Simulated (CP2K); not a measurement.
# AlBSnH4S (SMILES [SnH3][Al]1[BH][S]1): PM3

What is the vertical electron affinity of AlBSnH4S at PM3? 

The calculation is run with CP2K 2026.2.

4 further runs of the same task are left out: 1 that didn't finish, 3 set aside as unsound or not needed.

### Step 1. Starting point

The species is AlBSnH4S (8 atoms), meant as a singlet with charge 0. SMILES: `[SnH3][Al]1[BH][S]1`. The shape comes from GFN2-xTB, which is rough for such elements, and wasn't checked as a minimum.

Bond lengths: Sn1–Al2 2.615 Å, Al2–B3 1.976 Å, Al2–S4 2.253 Å, B3–S4 1.800 Å, Sn1–H5 1.689 Å, Sn1–H6 1.688 Å, Sn1–H7 1.685 Å, B3–H8 1.166 Å. Some angles: Sn1–Al2–B3 173.2°, Sn1–Al2–S4 123.4°, B3–Al2–S4 49.8°, Al2–B3–S4 73.1°, Al2–S4–B3 57.1°, Al2–Sn1–H5 115.4°, Al2–Sn1–H6 117.2°, Al2–Sn1–H7 116.7°, Al2–B3–H8 160.7°, S4–B3–H8 126.2°.

### Step 2. Energy and gradient at PM3

File molecule.inp:

```
&GLOBAL
  PROJECT_NAME molecule
  RUN_TYPE ENERGY_FORCE
  PRINT_LEVEL MEDIUM
&END

&FORCE_EVAL
  METHOD QUICKSTEP
  &DFT
    CHARGE 0
    MULTIPLICITY 1
    # Quickstep
    &QS
      METHOD PM3
      EPS_DEFAULT 1.0E-10
      &SE
        &COULOMB
          CUTOFF [angstrom] 50
          RC_RANGE [angstrom] 0
        &END
        &EXCHANGE
          CUTOFF [angstrom] 50
          RC_RANGE [angstrom] 0
        &END
      &END
    &END
    # no periodic images
    &POISSON
      PERIODIC NONE
      POISSON_SOLVER ANALYTIC
    &END
    &SCF
      SCF_GUESS ATOMIC
      EPS_SCF 1.0E-06
      MAX_SCF 100
      ADDED_MOS 4
      &DIAGONALIZATION
        ALGORITHM STANDARD
      &END
      &MIXING
        METHOD DIRECT_P_MIXING
        ALPHA 0.4
      &END
    &END
    # extra output
    &PRINT
      &MOMENTS
        PERIODIC F
        REFERENCE COM
        MAX_MOMENT 1
      &END
      &MO ON
        ENERGIES T
        OCCUPATION_NUMBERS T
        NDIGITS 6
        &EACH
          QS_SCF 0
        &END
        ADD_LAST NUMERIC
      &END
      &HIRSHFELD OFF
      &END
    &END
  &END
  # structure
  &SUBSYS
    &CELL
      ABC [angstrom] 21.2 21.1 18.8
      PERIODIC NONE
    &END
    &COORD
      Sn    -1.387590     1.068090    -0.538340
      Al     0.334540    -0.705040     0.315230
      B      1.801630    -1.889920     0.906160
      S      2.557700    -0.343950     0.378840
      H     -2.626750     0.464640    -1.514620
      H     -2.264280     1.915550     0.628570
      H     -0.778070     2.317400    -1.491340
      H      2.362810    -2.826760     1.315490
    &END
    &TOPOLOGY
      &CENTER_COORDINATES
      &END
    &END
  &END
  &PRINT
    &FORCES ON
    &END
  &END
&END
```

On the command line:

```sh
OMP_NUM_THREADS=1 cp2k.psmp molecule.inp > molecule.out
```

The log of the run:

```text
CP2K| version string:                                       CP2K version 2026.2
[...]
 GLOBAL| Method name                                                        CP2K
[...]
 GLOBAL| Run type                                                   ENERGY_FORCE
[...]
                             - Atoms:                                          8
[...]
                             - Spherical basis functions:                     20
[...]
 Number of electrons:                                                         20
[...]
     1 P_Mix/Diag. 0.40E+00    0.0     0.77617014       -12.7398353119 -1.27E+01
[...]
    28 DIIS/Diag.  0.23E-06    0.0     0.00000067       -15.9629026461 -2.68E-12
  *** SCF run converged in    28 steps ***
  Core-core repulsion energy [eV]:                            699.46239017445066
  Core Hamiltonian energy [eV]:                              -636.64449076251992
  Two-electron integral energy [eV]:                         -994.38114155956237
  Electronic energy [eV]:                                   -1133.83506154230122
  Total energy [eV]:                                         -434.37267136785039
  Atomic reference energy [eV]:                               437.98860924361844
  Heat of formation [kcal/mol]:                                83.38551494794410
[...]
 SE_DIPOLE| Moment [Debye]         -2.00697286       2.85043547      -1.27793157
 SE_DIPOLE| Derivative [a.u.]       0.00000000       0.00000000       0.00000000
 ENERGY| Total FORCE_EVAL ( QS ) energy [hartree]            -15.962902646099966
 FORCES| Atomic forces [hartree/bohr]
 FORCES|   Atom     x               y               z               |f|
 FORCES|      1  6.50524003E-03 -1.78113972E-02  6.77252055E-03   2.01353185E-02
 FORCES|      2 -3.88760303E-03  2.60786496E-02 -1.01925949E-02   2.82683288E-02
 FORCES|      3  1.93685745E-02  2.47527792E-02 -7.80433881E-03   3.23844015E-02
 FORCES|      4 -2.08805696E-02 -2.24605200E-02  6.75984871E-03   3.14033231E-02
 FORCES|      5 -3.69978241E-03 -4.83402788E-03 -3.37489790E-03   6.96032695E-03
 FORCES|      6 -1.09969589E-03  1.28856975E-03  7.16215928E-03   7.35977368E-03
 FORCES|      7  7.58926182E-03  2.78759058E-03 -2.77407900E-03   8.54769387E-03
 FORCES|      8 -3.89542547E-03 -9.80164405E-03  3.45138207E-03   1.10976846E-02
 FORCES| Sum     5.44703171E-16 -4.09394740E-16  2.22044605E-16
 FORCES| Total atomic force                                       7.16665476E-16
[...]
```

It took 0.88 s on 1 thread of Intel Xeon 6975P-C (Granite Rapids), shared host; peak memory 0.19 GiB.

### Step 3. The doublet anion

File run.inp:

```
&GLOBAL
   PROJECT_NAME run
   RUN_TYPE ENERGY_FORCE
   PRINT_LEVEL MEDIUM
&END GLOBAL

&FORCE_EVAL
   METHOD QS
   &DFT
      CHARGE -1
      MULTIPLICITY 2
      SPIN_POLARIZED T
      # Quickstep
      &QS
         METHOD PM3
         EPS_DEFAULT 1.0E-10
         &SE
            &COULOMB
               CUTOFF [angstrom] 50
               RC_RANGE [angstrom] 0
            &END COULOMB
            &EXCHANGE
               CUTOFF [angstrom] 50
               RC_RANGE [angstrom] 0
            &END EXCHANGE
         &END SE
      &END QS
      &POISSON
         PERIODIC NONE
         POISSON_SOLVER ANALYTIC
      &END POISSON
      # SCF settings
      &SCF
         SCF_GUESS ATOMIC
         EPS_SCF 1.0E-06
         MAX_SCF 40
         &OT
            MINIMIZER CG
            PRECONDITIONER FULL_SINGLE_INVERSE
            LINESEARCH 3PNT
         &END OT
         &OUTER_SCF
            EPS_SCF 1.0E-06
            MAX_SCF 10
         &END OUTER_SCF
      &END SCF
      &PRINT
         &MOMENTS
            PERIODIC F
            REFERENCE COM
            MAX_MOMENT 1
         &END MOMENTS
         &MO_CUBES
            NLUMO 1
            NHOMO -1
            WRITE_CUBE F
         &END MO_CUBES
         &HIRSHFELD OFF
         &END HIRSHFELD
      &END PRINT
   &END DFT
   &SUBSYS
      &CELL
         ABC 21.2 21.1 18.8
         PERIODIC NONE
      &END CELL
      &COORD
         Sn    -1.387590     1.068090    -0.538340
         Al     0.334540    -0.705040     0.315230
         B      1.801630    -1.889920     0.906160
         S      2.557700    -0.343950     0.378840
         H     -2.626750     0.464640    -1.514620
         H     -2.264280     1.915550     0.628570
         H     -0.778070     2.317400    -1.491340
         H      2.362810    -2.826760     1.315490
      &END COORD
      &TOPOLOGY
         &CENTER_COORDINATES
         &END CENTER_COORDINATES
      &END TOPOLOGY
   &END SUBSYS
   &PRINT
      &FORCES ON
      &END FORCES
   &END PRINT
&END FORCE_EVAL
```

On the command line:

```sh
OMP_NUM_THREADS=1 cp2k.psmp -i run.inp -o run.out
```

The log of the run:

```text
CP2K| version string:                                       CP2K version 2026.2
[...]
 GLOBAL| Method name                                                        CP2K
[...]
 GLOBAL| Run type                                                   ENERGY_FORCE
[...]
                             - Atoms:                                          8
[...]
                             - Spherical basis functions:                     20
[...]
 Number of electrons:                                                         11
[...]
     1 OT CG       0.64E-01    0.0     0.13631578       -13.3369175251 -1.33E+01
[...]
    13 OT CG       0.63E+00    0.0     0.00000092       -16.1245859083 -1.68E-10
  *** SCF run converged in    13 steps ***
  Core-core repulsion energy [eV]:                            699.46239017445066
  Core Hamiltonian energy [eV]:                              -659.75097310114404
  Two-electron integral energy [eV]:                         -956.96742750380793
  Electronic energy [eV]:                                   -1138.23468685304806
  Total energy [eV]:                                         -438.77229667859734
  Atomic reference energy [eV]:                               437.98860924361844
  Heat of formation [kcal/mol]:                               -18.07226301145068
[...]
 SE_DIPOLE| Moment [Debye]          2.78831393      -1.69235223       0.95609374
 SE_DIPOLE| Derivative [a.u.]       0.00000000       0.00000000       0.00000000
 *** WARNING in qs_scf_post_se.F:140 :: Printing of MO cube files not ***
 *** implemented for Semi-Empirical method.                           ***
 ENERGY| Total FORCE_EVAL ( QS ) energy [hartree]            -16.124585908410165
 FORCES| Atomic forces [hartree/bohr]
 FORCES|   Atom     x               y               z               |f|
 FORCES|      1 -3.64065132E-03 -7.56435570E-03  2.26928601E-03   8.69617607E-03
 FORCES|      2 -1.61560440E-02  1.54143187E-02 -7.29404324E-03   2.34908928E-02
 FORCES|      3  2.16078867E-02  2.82418735E-02 -8.98417190E-03   3.66772345E-02
 FORCES|      4 -3.19876419E-03 -2.21042263E-02  8.26179246E-03   2.38135703E-02
 FORCES|      5 -2.36027206E-03 -4.88788253E-03 -2.82672292E-03   6.11985639E-03
 FORCES|      6 -1.07781624E-04  5.19655088E-04  6.68822852E-03   6.70925175E-03
 FORCES|      7  7.59093307E-03  1.37548366E-03 -2.04276254E-03   7.98041972E-03
 FORCES|      8 -3.73530663E-03 -1.09948664E-02  3.92839361E-03   1.22585431E-02
 FORCES| Sum     4.68375339E-16 -9.71445147E-17 -6.93889390E-18
 FORCES| Total atomic force                                       4.78393836E-16
[...]
```

Wall time 2.5 s (1 thread of Intel Xeon 6975P-C (Granite Rapids), shared host); peak memory 0.18 GiB.

### Step 4. What came out

At PM3:

| quantity | value |
| --- | --- |
| singlet AlBSnH4S: total energy | -15.96290 Eh |
| singlet AlBSnH4S: dipole moment | 3.71 D |
| singlet AlBSnH4S: HOMO energy | -9.92 eV |
| singlet AlBSnH4S: LUMO energy | -4.02 eV |
| singlet AlBSnH4S: HOMO–LUMO gap | 5.90 eV |
| singlet AlBSnH4S: heat of formation at this unrelaxed shape | 83.4 kcal/mol |
| singlet AlBSnH4S: largest force on an atom | 1.665 eV/Å |
| doublet anion: total energy | -16.12459 Eh |
| doublet anion: heat of formation at this unrelaxed shape | -18.1 kcal/mol |
| doublet anion: largest force on an atom | 1.886 eV/Å |
| vertical electron affinity (to the doublet anion) | 4.400 eV |

What this shows: At fixed nuclei the extra electron is bound by 4.40 eV (101 kcal/mol). The largest force (singlet AlBSnH4S) is 1.67 eV/Å: the shape isn't a stationary point for this species at this level. A minimal valence basis can't be trusted even for the sign of an electron affinity.
